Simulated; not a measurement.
Task: a short molecular-dynamics run of CH5B2F, SMILES BB(C)F, with the program through its Python package. Give the script and its output. Use (for the species named): B3LYP, def2-SVP basis, multiplicity 1.

```xyz
9

B    -0.1483    1.2166   -0.9184
B     0.3935   -0.2003   -0.4130
C    -0.1525   -0.8343    0.9329
F     1.4636   -0.8771   -1.2069
H     0.1936    1.7241   -1.9594
H    -1.0084    1.8480   -0.2902
H    -1.1879   -1.0033    0.8904
H     0.1401   -0.1317    1.7830
H     0.3947   -1.7883    1.1645
```

`md.py`:
```python
import dft as az
from ase import Atoms
import numpy as np


def main() -> None:
    atoms = Atoms(["B", "B", "C", "F", "H", "H", "H", "H", "H"], positions=[
        [-0.1483, 1.2166, -0.9184],
        [0.3935, -0.2003, -0.413],
        [-0.1525, -0.8343, 0.9329],
        [1.4636, -0.8771, -1.2069],
        [0.1936, 1.7241, -1.9594],
        [-1.0084, 1.848, -0.2902],
        [-1.1879, -1.0033, 0.8904],
        [0.1401, -0.1317, 1.783],
        [0.3947, -1.7883, 1.1645],
    ])
    ch5b2f = az.Crystal.molecule_from_ase(atoms)

    calculation = ch5b2f.calculation().basis(gaussian="def2-SVP").functional("b3lyp")
    symbols = [site.symbol for site in ch5b2f.cartesian_sites]
    start = np.array([site.position_ang for site in ch5b2f.cartesian_sites], dtype=float)
    rep = calculation.relax(force_tolerance=0.02).run().report
    end = np.array(rep["positions_ang"])
    minimum = az.Crystal.molecule()
    for symbol, place in zip(symbols, end):
        minimum = minimum.atom(symbol, place.tolist())

    calculation = (
        minimum.calculation()
        .basis(gaussian="def2-SVP")
        .functional("b3lyp")
        .md("nve", timestep=0.5, steps=40, temperature=500, initial_velocities="maxwell_boltzmann", seed=6)
    )
    frames = []
    out = calculation.session().plan().execute(on_event=lambda e: frames.append(e["data"]) if e["event"] == "md_step" else None)
    print("t (fs)   E_pot (eV)      E_kin (eV)   T (K)   d(0-1) (A)")
    for f in frames[::1]:
        xyz = np.array(f["positions_ang"])
        print(f"{f['time_fs']:6.2f} {f['lagrangian_ev']:14.5f} {f['e_kin_ev']:10.5f} {f['temperature_k']:8.1f} {np.linalg.norm(xyz[0] - xyz[1]):9.4f}")
    kept = np.array([f["conserved_ev"] for f in frames])
    print(f"conserved energy moves by at most {1000 * np.ptp(kept):.3f} meV")
    symbols = [site.symbol for site in ch5b2f.cartesian_sites]
    with open("last_frame.xyz", "w") as handle:
        handle.write(f"{len(symbols)}\nt = {frames[-1]['time_fs']} fs\n")
        handle.writelines("{:2s} {:10.5f} {:10.5f} {:10.5f}\n".format(s, *xyz) for s, xyz in zip(symbols, frames[-1]["positions_ang"]))


if __name__ == "__main__":
    main()
```

Output of `python md.py`:
```text
t (fs)   E_pot (eV)      E_kin (eV)   T (K)   d(0-1) (A)
  0.00    -5184.88549    0.45241    500.0    1.6931
  0.50    -5184.87196    0.43899    485.2    1.6990
  1.00    -5184.83411    0.40158    443.8    1.7048
  1.50    -5184.77920    0.34736    383.9    1.7104
  2.00    -5184.71829    0.28721    317.4    1.7156
  2.50    -5184.66339    0.23291    257.4    1.7203
  3.00    -5184.62404    0.19383    214.2    1.7243
  3.50    -5184.60450    0.17416    192.5    1.7277
  4.00    -5184.60278    0.17200    190.1    1.7303
  4.50    -5184.61199    0.18064    199.6    1.7322
  5.00    -5184.62321    0.19138    211.5    1.7334
  5.50    -5184.62867    0.19658    217.3    1.7339
  6.00    -5184.62402    0.19195    212.1    1.7340
  6.50    -5184.60930    0.17750    196.2    1.7335
  7.00    -5184.58861    0.15725    173.8    1.7327
  7.50    -5184.56866    0.13776    152.3    1.7316
  8.00    -5184.55656    0.12600    139.3    1.7303
  8.50    -5184.55752    0.12707    140.4    1.7290
  9.00    -5184.57313    0.14253    157.5    1.7276
  9.50    -5184.60109    0.17016    188.1    1.7263
 10.00    -5184.63626    0.20495    226.5    1.7252
 10.50    -5184.67254    0.24090    266.2    1.7242
 11.00    -5184.70455    0.27268    301.4    1.7234
 11.50    -5184.72857    0.29658    327.8    1.7229
 12.00    -5184.74257    0.31053    343.2    1.7225
 12.50    -5184.74576    0.31371    346.7    1.7224
 13.00    -5184.73807    0.30604    338.2    1.7225
 13.50    -5184.72006    0.28810    318.4    1.7227
 14.00    -5184.69321    0.26142    288.9    1.7229
 14.50    -5184.66051    0.22900    253.1    1.7230
 15.00    -5184.62658    0.19542    216.0    1.7231
 15.50    -5184.59692    0.16606    183.5    1.7230
 16.00    -5184.57622    0.14549    160.8    1.7227
 16.50    -5184.56659    0.13578    150.1    1.7221
 17.00    -5184.56676    0.13569    150.0    1.7213
 17.50    -5184.57293    0.14158    156.5    1.7203
 18.00    -5184.58083    0.14931    165.0    1.7191
 18.50    -5184.58771    0.15618    172.6    1.7178
 19.00    -5184.59300    0.16154    178.5    1.7165
 19.50    -5184.59753    0.16615    183.6    1.7152
 20.00    -5184.60216    0.17079    188.8    1.7141
conserved energy moves by at most 2.869 meV
```

`last_frame.xyz`, as written:
```text
9
t = 20.0 fs
B    -0.21685    1.27952   -1.04786
B     0.51280   -0.01594   -0.19500
C    -0.15210   -0.94549    0.86547
F     1.89419   -0.33123   -0.46701
H    -0.86050    1.13713   -2.08005
H    -0.21476    2.39218   -0.49123
H    -1.27205   -0.90398    0.86687
H     0.08014   -0.68414    1.89554
H     0.07789   -1.96479    0.65249
```

Reading the output:
- Total energies depend on the basis set; only differences at equal settings carry meaning.
- The trajectory is only some femtoseconds long, so its temperature is not equilibrated; where the script doesn't relax first, it starts from a rough generated geometry.
- b3lyp holds the VWN-RPA fit, as in Gaussian; the form of ORCA and Turbomole is b3lyp5.
- The temperature counts the internal degrees of freedom alone.
- Run time: 2.1 min on 1 thread of Arm Neoverse V2, with other jobs on the host, peak memory 0.22 GiB.
